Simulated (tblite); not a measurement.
# CH6OSSi (SMILES OC[SiH2]S): IPEA1-xTB

Aim: the vertical ionisation energy of CH6OSSi at IPEA1-xTB, from 2 runs. 

The results are computed with tblite 0.8.0.

32 further runs of the same task are left out: 32 set aside as unsound or not needed.

## 1. The molecule

The species is CH6OSSi (10 atoms), meant as a singlet with charge 0. As SMILES, `OC[SiH2]S`. Geometry: relaxed at PBE0-D4/def2-TZVP. This is one conformer, not always the lowest.

Bond lengths: O1–C2 1.420 Å, C2–Si3 1.886 Å, Si3–S4 2.134 Å, O1–H5 0.960 Å, C2–H6 1.098 Å, C2–H7 1.100 Å, Si3–H8 1.486 Å, Si3–H9 1.486 Å, S4–H10 1.346 Å. Some angles: O1–C2–Si3 107.3°, C2–Si3–S4 109.7°, O1–C2–H6 111.9°, O1–C2–H7 111.8°, Si3–C2–H6 109.0°, Si3–C2–H7 109.2°, C2–O1–H5 109.0°, C2–Si3–H8 109.2°, C2–Si3–H9 110.1°, S4–Si3–H8 111.8°.

## 2. Energy and gradient at IPEA1-xTB

input.xyz

```xyz
10
start geometry
O     -0.745800     0.787500    -1.172200
C     -0.581100     0.721600     0.236300
Si     0.294800    -0.903400     0.621600
S      2.163700    -0.972300    -0.405600
H     -1.147600     1.628600    -1.401600
H      0.025700     1.554000     0.617100
H     -1.547200     0.746100     0.761500
H     -0.586600    -2.037100     0.241000
H      0.608400    -0.982100     2.071500
H      1.598700    -0.594200    -1.566800
```

run.py

```python
import json
import numpy as np
from tblite.interface import Calculator
from tblite.interface import symbols_to_numbers

symbols = list(map(str, np.loadtxt("input.xyz", skiprows=2, usecols=0, dtype=str, ndmin=1)))
numbers = np.array(symbols_to_numbers(symbols))
positions = np.loadtxt("input.xyz", skiprows=2, usecols=(1, 2, 3), ndmin=2) / 0.529177210903

xtb = Calculator("IPEA1-xTB", numbers, positions, charge=0, uhf=0)
xtb.set("accuracy", 0.1)
xtb.add("spin-polarization", 1.0)
sp = xtb.singlepoint()

print(f"total energy: {sp.get('energy') * 627.5095:.8f} kcal/mol")
eps = np.atleast_2d(sp.get("orbital-energies")) * 27.211386
occ = np.atleast_2d(sp.get("orbital-occupations"))
filled = occ.sum(axis=0) if eps.shape[0] == 1 else occ[0]
homo = np.nonzero(filled > 0.5)[0].max()
print("  MO   occupation   energy/eV")
for i in range(max(0, homo - 4), min(eps.shape[1], homo + 5)):
    print(f"{i + 1:4d} {filled[i]:10.4f} {eps[0, i]:12.4f}")
mu = sp.get("dipole") * 2.541746
print(f"|mu|: {np.linalg.norm(mu):.4f} D, components " + " ".join(f"{c:.4f}" for c in mu))
q = sp.get("charges")
g = sp.get("gradient")
print("atom     charge      dE/dx        dE/dy        dE/dz   (Eh/bohr)")
for i, s in enumerate(symbols):
    print(f"{s:<2}{i + 1:<3} {q[i]:9.4f} {g[i, 0]:12.7f} {g[i, 1]:12.7f} {g[i, 2]:12.7f}")
print(f"gradient norm {np.linalg.norm(g):.6f} Eh/bohr")
out = {k: np.asarray(sp.get(k)).tolist() for k in ("energy", "gradient", "charges", "dipole", "orbital-energies", "orbital-occupations")}
out.update(symbols=symbols, positions=(positions * 0.529177210903).tolist())
json.dump(out, open("results.json", "w"))
```

Started as:

```
$ python run.py
```

Standard output:

```text
------------------------------------------------------------
  cycle        total energy    energy error   density error
------------------------------------------------------------
      1     -16.12879944551  -1.6264959E+01   3.0030990E-01
      2     -16.21662834649  -8.7828901E-02   1.6683655E-01
      3     -16.21417891254   2.4494339E-03   5.2789420E-02
      4     -16.22039712599  -6.2182135E-03   1.3024453E-02
      5     -16.22115553034  -7.5840435E-04   3.6178134E-03
      6     -16.22127260856  -1.1707822E-04   5.9896353E-04
      7     -16.22127402204  -1.4134824E-06   2.2363290E-04
      8     -16.22127412632  -1.0427363E-07   7.5610219E-05
      9     -16.22127417998  -5.3660635E-08   5.3823300E-05
     10     -16.22127419923  -1.9257538E-08   3.6696080E-06
     11     -16.22127419928  -4.1492143E-11   1.6134573E-06
------------------------------------------------------------

 total:                                   0.029 sec
total energy: -10179.00366215 kcal/mol
  MO   occupation   energy/eV
   9     1.0000     -12.9543
  10     1.0000     -12.5218
  11     1.0000     -12.1835
  12     1.0000     -12.0708
  13     1.0000     -11.5767
  14     0.0000      -6.2529
  15     0.0000      -5.0355
  16     0.0000      -4.7501
  17     0.0000      -4.6285
|mu|: 3.2192 D, components -2.0550 2.4772 -0.0599
atom     charge      dE/dx        dE/dy        dE/dz   (Eh/bohr)
O 1     -0.3330   -0.0068635    0.0094592   -0.0078427
C 2     -0.0082    0.0001722    0.0100937   -0.0092873
Si3      0.1759   -0.0181423    0.0271289    0.0023714
S 4     -0.1871    0.0298455   -0.0043991    0.0059473
H 5      0.2153    0.0034540   -0.0051333    0.0056206
H 6      0.0436    0.0049499   -0.0117929   -0.0004480
H 7      0.0376    0.0052216   -0.0128158    0.0011934
H 8     -0.0435   -0.0139559   -0.0167798   -0.0054077
H 9     -0.0423    0.0051933   -0.0009138    0.0226924
H 10     0.1418   -0.0098748    0.0051527   -0.0148394
gradient norm 0.064974 Eh/bohr
```

It took 0.41 s on 1 thread of Intel Xeon at 2.50GHz (Skylake/Cascade Lake), shared host.

## 3. The doublet cation at the same level

run.py

```python
import json
import numpy as np
from ase import Atoms
from ase.units import Bohr
from tblite.ase import TBLite
from ase.units import Hartree
from ase.units import Debye

system = Atoms(["O", "C", "Si", "S", "H", "H", "H", "H", "H", "H"], positions=Bohr * np.array([
    [-1.409358, 1.488159, -2.215137],
    [-1.098120, 1.363626, 0.446542],
    [0.557091, -1.707179, 1.174654],
    [4.088800, -1.837381, -0.766473],
    [-2.168650, 3.077608, -2.648640],
    [0.048566, 2.936634, 1.166150],
    [-2.923784, 1.409925, 1.439026],
    [-1.108513, -3.849561, 0.455424],
    [1.149709, -1.855900, 3.914568],
    [3.021105, -1.122875, -2.960823],
]))
start = system.get_positions()

system.calc = TBLite(
    method="IPEA1-xTB",
    charge=1,
    multiplicity=2,
    accuracy=0.1,
    spin_polarization=1.0,
)
print(f"Energy: {system.get_potential_energy() / Hartree:.6f} Eh")
print(f"Dipole: {np.linalg.norm(system.get_dipole_moment()) / Debye:.4f} D")
for a, q in zip(system, system.get_charges()):
    print(f"{a.symbol}{a.index + 1} {q:+.4f}")
print("Forces (eV/angstrom):")
for a, F in zip(system, system.get_forces()):
    print(f"{a.symbol:<2} {F[0]:11.6f} {F[1]:11.6f} {F[2]:11.6f}")
json.dump(dict(energy=system.get_potential_energy(), forces=system.get_forces().tolist(), dipole=system.get_dipole_moment().tolist(), charges=system.get_charges().tolist(),
               symbols=system.get_chemical_symbols(), start=start.tolist(), final=system.positions.tolist()), open("results.json", "w"))
```

Started as:

```
$ python run.py
```

Standard output:

```text
------------------------------------------------------------
  cycle        total energy    energy error   density error
------------------------------------------------------------
      1     -15.54320246779  -1.5679362E+01   3.1821741E-01
      2     -15.61710157230  -7.3899105E-02   1.8933587E-01
      3     -15.56196663470   5.5134938E-02   1.9312794E-01
      4     -15.69513925337  -1.3317262E-01   5.9167032E-02
      5     -15.70898135046  -1.3842097E-02   2.8601569E-02
      6     -15.71057053390  -1.5891834E-03   1.8708854E-02
      7     -15.71157364825  -1.0031143E-03   1.0362548E-02
      8     -15.71198931365  -4.1566540E-04   2.3677610E-03
      9     -15.71198094780   8.3658421E-06   2.5666832E-03
     10     -15.71199810224  -1.7154439E-05   1.2524019E-03
     11     -15.71200547626  -7.3740165E-06   1.9773860E-04
     12     -15.71200556641  -9.0148498E-08   1.3328980E-04
     13     -15.71200563164  -6.5229816E-08   3.0754808E-05
     14     -15.71200563498  -3.3406096E-09   1.3192968E-05
     15     -15.71200563555  -5.7457683E-10   4.4009696E-06
     16     -15.71200563560  -4.3582915E-11   2.0889344E-06
     17     -15.71200563562  -1.8353319E-11   2.0437049E-07
------------------------------------------------------------

 total:                                   0.039 sec
Energy: -15.712006 Eh
Dipole: 1.2527 D
O1 -0.2794
C2 +0.0549
Si3 +0.3722
S4 +0.0631
H5 +0.2877
H6 +0.1143
H7 +0.1364
H8 +0.0414
H9 +0.0092
H10 +0.2002
Forces (eV/angstrom):
O     0.255892   -0.873140    1.915869
C    -0.509826    1.372730   -1.548544
Si    0.724354   -1.842220    0.604001
S    -1.429653    0.415581   -0.415953
H     0.056863    0.343458   -0.383776
H     0.049329    0.232529    0.062262
H    -0.076079   -0.300834    0.119686
H     0.610826    0.872157    0.045133
H    -0.219149    0.090656   -1.021524
H     0.537443   -0.310917    0.622845
```

Run time: 0.47 s. Hardware: 1 thread of Intel Xeon at 2.50GHz (Skylake/Cascade Lake), shared host.

## 4. Results

Level: IPEA1-xTB.

| quantity | value |
| --- | --- |
| singlet CH6OSSi: total energy | -16.22127 Eh |
| singlet CH6OSSi: dipole moment | 3.22 D |
| singlet CH6OSSi: HOMO energy | -11.58 eV |
| singlet CH6OSSi: LUMO energy | -6.25 eV |
| singlet CH6OSSi: HOMO–LUMO gap | 5.32 eV |
| singlet CH6OSSi: largest force on an atom | 1.683 eV/Å |
| doublet cation: total energy | -15.71201 Eh |
| doublet cation: largest force on an atom | 2.131 eV/Å |
| vertical ionisation energy (to the doublet cation) | 13.858 eV |

**Reading.** The vertical ionisation energy comes to 13.86 eV (320 kcal/mol). The largest force (singlet CH6OSSi) is 1.68 eV/Å: the shape isn't a stationary point for this species at this level. No empirical shift is applied, and without it xTB methods put this difference several eV too high.
